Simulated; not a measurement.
# GeF5: what a guessed cell relaxes into, part 2 of 2

The task: take a trial cell of GeF5 to zero force and stress.

DFT PBE, scalar-relativistic, plane waves, PAW.

## 4. Another rough relaxation

The end of the coarse run is made exact in the group found at a tolerance of 0.06 Å and reduced to its primitive cell.

input.yaml

```yaml
crystal:
  lattice:
    - [0.0, 3.2285623478, 3.2285623478]
    - [3.2285623478, 0.0, 3.2285623478]
    - [3.2285623478, 3.2285623478, 0.0]
  atoms:
    - { symbol: Ge, position: [0.0, 0.0, 0.0] }
    - { symbol: F, position: [0.25, 0.25, 0.25] }
    - { symbol: F, position: [0.6249661489, 0.6249661489, 0.6249661489] }
    - { symbol: F, position: [0.1251015534, 0.6249661489, 0.6249661489] }
    - { symbol: F, position: [0.6249661489, 0.6249661489, 0.1251015534] }
    - { symbol: F, position: [0.6249661489, 0.1251015534, 0.6249661489] }
basis:
  ecutwfc: 420
kpoints:
  mp_grid: { grid: [6, 6, 6] }
hamiltonian:
  xc: pbe
scf:
  occupations: { method: gaussian, width: 0.1 }
  lower_state_search: "off"
output:
  forces: true
  stress: true
  eigenvalues: true
relax:
  adjacent_minimum: "off"
  f_tol: 0.04
  max_steps: 70
  cell: { stress_tol: 0.4 }
```

On the command line:

```
dft run input.yaml --threads 1 --pin off --max-ram 2560MiB --backend cpu --events-out ev --progress --plain --runs-dir out
```

Log (excerpt; [...] marks lines left out):

```text
[...]
relax step   2: F+E_penalty+E_count = -8324.83580668 eV  Δ(F+E_penalty+E_count) = -3.518e-9 eV  max|allowed force component| = 2.355e-3 eV/Å  Δτ_max = 0.0000 Å  P = +0.197 GPa  Ω = 67.307 Å³  stress off target by 1.97e-1 GPa  SCF on the basis re-selected at this cell (its energy is not [...]
SCF converged after 6 iterations
Free energy (F): -8324.835807 eV
[...]
E sigma→0 (E₀):  -8324.800611 eV
Entropy (-TS):   -0.070391 eV (-11.732 meV/atom)
Fermi energy:    2.621774 eV
[...]
--- Forces (eV/Å), atoms counted from 1 ---
  atom   1  Ge     0.00000000    -0.00000000    -0.00000000
  atom   2  F      0.00000000    -0.00000000    -0.00000000
  atom   3  F     -0.00235502    -0.00235502    -0.00235502
  atom   4  F     -0.00235502     0.00235502     0.00235502
  atom   5  F      0.00235502     0.00235502    -0.00235502
[...]
        0.000000      -0.000000       0.197267
  P = ⅓ Tr σ = 0.1973 GPa (1.973 kbar)
--- Band table (eV; the first three rows and the last of 16) ---
[...]
--- Relaxed structure (1 steps of the walk, 1 accepted, 1 SCFs on fresh bases) ---
  F+E_penalty+E_count = -8324.83580668 eV   max|allowed force component| = 2.355e-3 eV/Å   (the final SCF, on the basis selected at the relaxed cell)
  cell:  # Å, volume = 67.3066 Å³
    - [0.0, 3.2285623478, 3.2285623478]
    - [3.2285623478, 0.0, 3.2285623478]
    - [3.2285623478, 3.2285623478, 0.0]
  atoms:
    - { symbol: Ge, position: [-3.2311742677852644e-27, -3.2311742677852644e-27, -3.2311742677852644e-27] }
    - { symbol: F, position: [0.25, 0.25, 0.25] }
    - { symbol: F, position: [0.6249661488749999, 0.6249661488749999, 0.6249661488749999] }
    - { symbol: F, position: [0.12510155337500006, 0.6249661488749999, 0.6249661488749999] }
    - { symbol: F, position: [0.6249661488749999, 0.6249661488749999, 0.12510155337500006] }
    - { symbol: F, position: [0.6249661488749999, 0.12510155337500006, 0.6249661488749999] }
```

Wall time 17 s (1 thread of Intel Xeon at 2.50GHz (Skylake/Cascade Lake), shared host); peak memory 0.38 GiB.

## 5. Relaxation on the finer mesh

The end of the coarse run is made exact in the group found at a tolerance of 0.06 Å and reduced to its primitive cell.

input.yaml

```yaml
crystal:
  lattice:
    - [0.0, 3.2285623478, 3.2285623478]
    - [3.2285623478, 0.0, 3.2285623478]
    - [3.2285623478, 3.2285623478, 0.0]
  atoms:
    - { symbol: Ge, position: [0.0, 0.0, 0.0] }
    - { symbol: F, position: [0.75, 0.75, 0.75] }
    - { symbol: F, position: [0.3750338511, 0.8748984466, 0.3750338511] }
    - { symbol: F, position: [0.3750338511, 0.3750338511, 0.8748984466] }
    - { symbol: F, position: [0.3750338511, 0.3750338511, 0.3750338511] }
    - { symbol: F, position: [0.8748984466, 0.3750338511, 0.3750338511] }
basis:
  ecutwfc: 420
kpoints:
  mp_grid: { grid: [10, 10, 10] }
hamiltonian:
  xc: pbe
scf:
  occupations: { method: gaussian, width: 0.1 }
output:
  forces: true
  stress: true
  eigenvalues: true
relax:
  adjacent_minimum: "off"
  f_tol: 0.01
  max_steps: 80
  cell: { stress_tol: 0.05 }
```

On the command line:

```
dft run input.yaml --threads 1 --pin off --max-ram 2560MiB --backend cpu --events-out ev --progress --plain --runs-dir out
```

Log (excerpt; [...] marks lines left out):

```text
Warning: RAYON_NUM_THREADS=1 ignored (pool sized by the plan → 1); use --threads N
[...]
Pseudopotentials: kind: paw
Pseudopotential: Ge, paw, valence charge 14, recommended cutoff 420 eV (normal), Ge.paw
Pseudopotential: F, paw, valence charge 7, recommended cutoff 420 eV (normal), F.paw
Functional definition: PBE
[...]
Crystal: 6 atoms, lattice volume = 67.307 Å³
Basis set: ecut = 420 eV, 1363 PW (Γ), exchange–correlation on 64×64×64 points (8 copies of the dense FFT grid, shifted against one another)
Bands: 31, of which v1, the nominal top of the filled ones, is band 25 counted from 1 (24 counted from 0)
Symmetry: 24 space group operations
Space group: F-43m (ITA 216), of the structure as read, at distance tolerance 4.1e-5 Å
k-points: 47 of 1000 (time reversal used)
[...]
  P = ⅓ Tr σ = 0.0394 GPa (0.394 kbar)
--- Band table (eV; the first three rows and the last of 47) ---
[...]
--- Relaxed structure (2 steps of the walk, 2 accepted, 1 SCFs on fresh bases) ---
  F+E_penalty+E_count = -8324.83833137 eV   max|allowed force component| = 4.330e-4 eV/Å   (the final SCF, on the basis selected at the relaxed cell)
  cell:  # Å, volume = 67.4667 Å³
    - [-3.057223219737354e-34, 3.2311201339618956, 3.2311201339618956]
    - [3.2311201339618956, -2.573162876612273e-33, 3.2311201339618956]
    - [3.2311201339618956, 3.2311201339618956, -2.6241165969412285e-33]
  atoms:
    - { symbol: Ge, position: [-1.7490405036994049e-22, 1.7490405036992403e-22, -1.7490405037040123e-22] }
    - { symbol: F, position: [0.75, 0.75, 0.75] }
    - { symbol: F, position: [0.3750399750512902, 0.8748800748461292, 0.3750399750512903] }
    - { symbol: F, position: [0.3750399750512902, 0.3750399750512902, 0.8748800748461292] }
    - { symbol: F, position: [0.3750399750512902, 0.3750399750512902, 0.3750399750512902] }
    - { symbol: F, position: [0.8748800748461292, 0.3750399750512902, 0.3750399750512903] }
```

Wall time 57 s (1 thread of Intel Xeon at 2.50GHz (Skylake/Cascade Lake), shared host); peak memory 0.43 GiB.

Relaxation path:

```csv
step,E - E(step 1) (eV/cell),largest force component (eV/Å),pressure (GPa),volume (Å³)
1,0.0000,0.0011,0.20,67.31
2,0.0009,0.0004,0.01,67.47
3,-0.0003,0.0004,0.04,67.47
```

Step 1 is the start. Step 3 repeats the geometry before it on a plane-wave basis chosen anew for that cell, so its energy need not be comparable with the rows above.

Lengths and angles in the start's conventional setting:

|  | before | after | change |
| --- | --- | --- | --- |
| a (Å) | 6.457 | 6.462 | +0.1 % |
| b (Å) | 6.457 | 6.462 | +0.1 % |
| c (Å) | 6.457 | 6.462 | +0.1 % |
| volume (Å³/atom) | 11.22 | 11.24 | +0.2 % |
| shortest distance (Å) | 2.282 | 2.284 | +0.1 % |
| space group (0.01 Å) | F-43m | F-43m | same |

The run keeps the 24 symmetry operations of the start, so it could not have lowered the symmetry.

## 6. A further run, with the input changed

Changes to input.yaml since step 5:

```diff
@@ -6,3 +6,3 @@
   atoms:
-    - { symbol: Ge, position: [0.0, 0.0, 0.0] }
+    - { symbol: Xx, position: [0.0, 0.0, 0.0] }
     - { symbol: F, position: [0.75, 0.75, 0.75] }
@@ -20,6 +20,7 @@
   occupations: { method: gaussian, width: 0.1 }
+  max_iter: 100
 output:
   forces: true
+  eigenvalues: true
   stress: true
-  eigenvalues: true
 relax:
```

On the command line:

```
dft run input.yaml --threads 1 --pin off --max-ram 2560MiB --backend cpu --events-out ev --progress --plain --runs-dir out
```

Log:

```text
Error: YAML parse error: error: line 7 column 17: `Xx` is not an element symbol (H … Og, case-exact)
 --> <input>:7:17
  |
5 |     - [3.2285623478, 3.2285623478, 0.0]
6 |   atoms:
7 |     - { symbol: Xx, position: [0.0, 0.0, 0.0] }
  |                 ^ `Xx` is not an element symbol (H … Og, case-exact)
8 |     - { symbol: F, position: [0.75, 0.75, 0.75] }
9 |     - { symbol: F, position: [0.3750338511, 0.8748984466, 0.3750338511] }
  |
```

Run time: 0.06 s. Hardware: 1 thread of Intel Xeon at 2.50GHz (Skylake/Cascade Lake), shared host; peak memory 0.024 GiB.

## 7. Reading the log

The program refused the input before any cycle. The line that matters: «line 7 column 17: `Xx` is not an element symbol (H … Og, case-exact)»

An atom's symbol is no element symbol as the program reads them.

Remedy: write the element's symbol correctly.

## 8. Results

The summary covers parts 1 to 2. Changes of volume or cell count from the first structure of part 1.

| quantity | value |
| --- | --- |
| symmetry at the end (tolerance 0.05 Å) | space group F-43m (No. 216) |
| conventional cell | a = 6.462 Å, b = 6.462 Å, c = 6.462 Å, α = 90.00°, β = 90.00°, γ = 90.00° |
| volume | 11.24 Å³/atom |
| energy over the elements (uncorrected; H, N, O, F and Cl as molecules) | -0.31 eV/atom |
| gap on the mesh | none (metal) |

What this shows: The space group F-43m (No. 216) is kept, and the volume per atom shrinks by 22.0 % from the first guess. It lies below the elements, which doesn't yet make it stable: competing phases were not computed in this session. No finished test with a distortion of lower symmetry is shown, so the end may be a saddle point. The final runs have no spin polarisation, so a magnetic state may lie lower.
